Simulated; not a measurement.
# N on graphene monolayer: molecular dynamics, part 3 of 3

The plan is to see how the atoms of the slab or sheet move when hot. The start is relaxed first. Runs: 40 steps of 1 fs at constant energy, with velocities drawn for 1000 K; 50 steps of 1 fs at constant energy, with velocities drawn for 750 K. The slab cell is 3×3, 1 layer thick, and the adsorbate is set down on it by hand.

DFT PBE+D3(BJ), plane waves, PAW, scalar-relativistic, collinear spin.

## 11. Positions and forces

Positions (Å) and forces (eV/Å):

```xyz
19
Lattice="7.398 0.000 0.000 -3.699 6.407 0.000 0.000 0.000 12.000" Properties=species:S:1:pos:R:3:forces:R:3 pbc="T T T" time_fs=10.0 T=608 dE=0.3344
C    -0.010   -0.027    1.038    1.506   -2.843   -1.766
C     1.232    0.683    0.825   -4.418    2.043    0.267
C    -1.209    2.100    0.999   -2.187   -0.716    0.204
C    -0.043    2.824    0.936    1.821    0.827   -0.426
C    -2.496    4.282    0.871    3.389   -2.913    0.102
C    -1.235    4.976    0.925   -1.899    1.063   -0.029
C     2.401    0.020    0.876    2.425   -1.738    0.257
C     3.580    0.766    1.054    0.703    0.035   -0.884
C     1.217    2.166    0.818   -0.240   -2.244    0.374
C     2.443    2.823    0.817   -0.001    1.843    0.772
C    -0.020    4.281    1.007   -0.681   -2.991   -0.346
C     1.219    4.836    1.177   -1.636    5.118    0.410
C     4.709   -0.002    1.444    4.468   -2.528    0.590
C     6.152    0.622    1.309    0.497    3.196   -0.159
C     3.700    2.179    0.868   -0.760   -2.851    0.676
C     4.966    2.793    0.932   -0.594    2.237   -0.215
C     2.451    4.244    1.073   -0.267   -1.737   -1.273
C     3.685    4.896    0.929   -0.527    4.586    1.311
N     5.590    0.403    2.589   -1.599   -0.388    0.136
19
Lattice="7.398 0.000 0.000 -3.699 6.407 0.000 0.000 0.000 12.000" Properties=species:S:1:pos:R:3:forces:R:3 pbc="T T T" time_fs=20.0 T=475 dE=0.6422
C     0.068   -0.072    1.022   -2.908    3.710   -1.000
C     1.182    0.742    0.758    3.027   -1.918    1.255
C    -1.269    2.087    1.068    1.700    1.381   -1.435
C     0.000    2.797    0.936   -1.460   -0.061   -0.614
C    -2.469    4.215    0.816   -1.960    3.014    1.346
C    -1.310    4.952    0.985    2.035   -0.390   -0.340
C     2.430   -0.029    1.003   -0.889    1.821   -1.524
C     3.620    0.749    1.076    0.204   -2.267   -0.017
C     1.254    2.163    0.720   -0.926   -0.556    0.930
C     2.463    2.921    0.773   -0.512   -3.251    0.197
C    -0.049    4.194    0.986   -0.284    2.410    1.075
C     1.134    4.958    1.255    0.982   -5.596   -2.312
C     4.837   -0.119    1.499   -2.151    5.076   -1.569
C     6.178    0.653    1.258    1.289    0.587    0.503
C     3.683    2.118    0.824    0.344    1.353    1.210
C     4.952    2.856    0.964   -1.259   -3.444   -0.652
C     2.404    4.271    1.069    0.116    2.073   -0.168
C     3.649    5.006    0.970    1.720   -4.102   -0.104
N     5.579    0.403    2.517    0.932    0.160    3.219
19
Lattice="7.398 0.000 0.000 -3.699 6.407 0.000 0.000 0.000 12.000" Properties=species:S:1:pos:R:3:forces:R:3 pbc="T T T" time_fs=30.0 T=646 dE=0.2425
C     0.001    0.033    0.921    2.951   -3.225    0.213
C     1.262    0.691    0.778   -1.983    0.737    0.160
C    -1.248    2.150    1.042   -0.958   -0.456   -0.871
C    -0.028    2.789    0.887   -0.087    1.405   -0.408
C    -2.525    4.266    0.864    1.380   -2.470    1.154
C    -1.290    4.930    1.021   -1.233    1.213   -0.213
C     2.437   -0.006    1.026    1.021   -2.495   -0.976
C     3.673    0.629    1.081   -1.686    4.131   -0.803
C     1.228    2.117    0.693    0.483    0.772    1.065
C     2.446    2.856    0.759   -0.783    0.224    0.799
C    -0.101    4.215    1.027    1.750   -0.562   -0.130
C     1.118    4.869    1.204    1.494    3.352   -0.197
C     4.874   -0.001    1.455    0.822   -2.640    0.559
C     6.262    0.745    1.240   -3.458   -0.340    1.840
C     3.671    2.093    0.870   -1.238   -1.361    0.525
C     4.867    2.773    0.946    2.326    2.664   -0.151
C     2.374    4.340    1.030    2.264   -3.990   -0.793
C     3.708    4.970    1.014   -3.660    2.906   -0.636
N     5.603    0.405    2.621    0.595    0.136   -1.135
19
Lattice="7.398 0.000 0.000 -3.699 6.407 0.000 0.000 0.000 12.000" Properties=species:S:1:pos:R:3:forces:R:3 pbc="T T T" time_fs=40.0 T=804 dE=-0.1307
C     0.034    0.001    0.852   -2.701    0.061    2.271
C     1.253    0.662    0.819   -0.161    0.614   -0.408
C    -1.283    2.186    0.949    0.288   -0.772    0.072
C    -0.053    2.865    0.811    0.745   -1.075    0.686
C    -2.536    4.227    0.997   -0.453    2.067   -0.557
C    -1.311    4.952    1.044    1.078   -2.230    0.341
C     2.480   -0.091    0.967   -1.766    3.243   -0.429
C     3.642    0.715    1.050    1.130   -3.992    1.046
C     1.201    2.114    0.746   -1.018   -0.654    0.493
C     2.400    2.784    0.804    1.252    0.502    0.559
C    -0.042    4.245    1.062    0.473    0.593   -1.193
C     1.217    4.917    1.111   -0.075    0.376    0.072
C     4.922    0.009    1.426   -0.991   -1.296    0.201
C     6.174    0.782    1.335    2.001   -0.982   -1.155
C     3.611    2.036    0.953    1.469    3.806   -0.799
C     4.887    2.816    0.922   -1.510    0.015    0.935
C     2.447    4.196    0.946   -2.501    2.378    0.461
C     3.606    5.026    1.000    3.084   -2.730   -0.974
N     5.671    0.421    2.676   -0.345    0.075   -1.622
19
Lattice="7.398 0.000 0.000 -3.699 6.407 0.000 0.000 0.000 12.000" Properties=species:S:1:pos:R:3:forces:R:3 pbc="T T T" time_fs=50.0 T=763 dE=-0.0377
C    -0.053   -0.042    0.933    1.342   -0.057    0.144
C     1.177    0.678    0.830   -0.388   -1.465    0.031
C    -1.320    2.169    0.865    1.346    1.072    0.952
C    -0.028    2.880    0.781   -1.571   -0.959    1.077
C    -2.537    4.284    1.091    1.612   -1.547   -1.546
C    -1.275    4.900    1.081    0.919    3.203   -0.634
C     2.438   -0.037    0.889   -0.116   -0.858    1.185
C     3.657    0.650    1.071    0.157    1.832    0.052
C     1.140    2.083    0.838    1.939    0.850   -0.216
C     2.402    2.753    0.891   -1.228    1.515   -0.163
C     0.045    4.295    1.009   -1.841   -1.200   -0.969
C     1.300    4.987    1.024   -3.243   -2.179    0.390
C     4.922   -0.064    1.428   -0.657    2.003    0.307
C     6.188    0.761    1.354    0.297    0.620   -2.079
C     3.647    2.133    0.993   -0.331   -3.377   -0.019
C     4.843    2.865    0.959    1.741   -0.871    0.582
C     2.407    4.194    0.887    1.983    0.508    0.337
C     3.646    4.935    0.925   -0.734    1.506    0.659
N     5.713    0.437    2.632   -1.228   -0.597   -0.090
```

On run 2: The temperature starts at 750 K and averages 709 K in the second half, where it ranges from 563 to 889 K. The total energy strays from its start by at most 0.49 meV/atom, 0.6 % of the mean kinetic energy, so a step of 1 fs is short enough over this time. No atom gets farther than 0.27 Å from its start, with the drift of the whole removed, against a typical distance of 1.4 Å between sites at the start.

## 12. What came out

The summary covers parts 1 to 3.

| quantity | value |
| --- | --- |
| relaxation of the start | 9 moves, 1.528 eV lower |
| run 1: length | 40 steps of 1 fs |
| run 1: temperature, first and last step | 1000 and 349 K |
| run 1: temperature, second half | mean 535 K, from 348 to 684 K |
| run 1: potential energy, second half | +58 meV/atom from this run's first step |
| run 1: largest change of the total energy | 1.15 meV/atom |
| run 1: mean square displacement, second half | N 0.012, C 0.006 Å² |
| run 2: length | 50 steps of 1 fs |
| run 2: temperature, first and last step | 750 and 763 K |
| run 2: temperature, second half | mean 709 K, from 563 to 889 K |
| run 2: potential energy, second half | +5 meV/atom from this run's first step |
| run 2: largest change of the total energy | 0.49 meV/atom |
| run 2: mean square displacement, second half | N 0.023, C 0.020 Å² |

In words: Mean temperatures of the second halves: 535 K, 709 K. In the last run: no atom gets farther than 0.27 Å from its start, with the drift of the whole removed, against a typical distance of 1.4 Å between sites at the start. A run of 50 fs with 19 atoms shows the motion but fixes no equilibrium value.

Wall time of the runs with 19 atoms in the input: PBE-D3(BJ) relaxation, 62 s; PBE-D3(BJ) dynamics run (2 runs), 16 to 17 min each. They ran on one thread of AMD EPYC 9R45 (Zen 5). Launch command: `dft run input.yaml --threads 1 --pin off --max-ram 3072MiB --backend cpu --events-out ev --progress --plain --runs-dir out`. The times give a sense of scale, and aren't a controlled comparison. The hosts were shared, and the program was a development build.
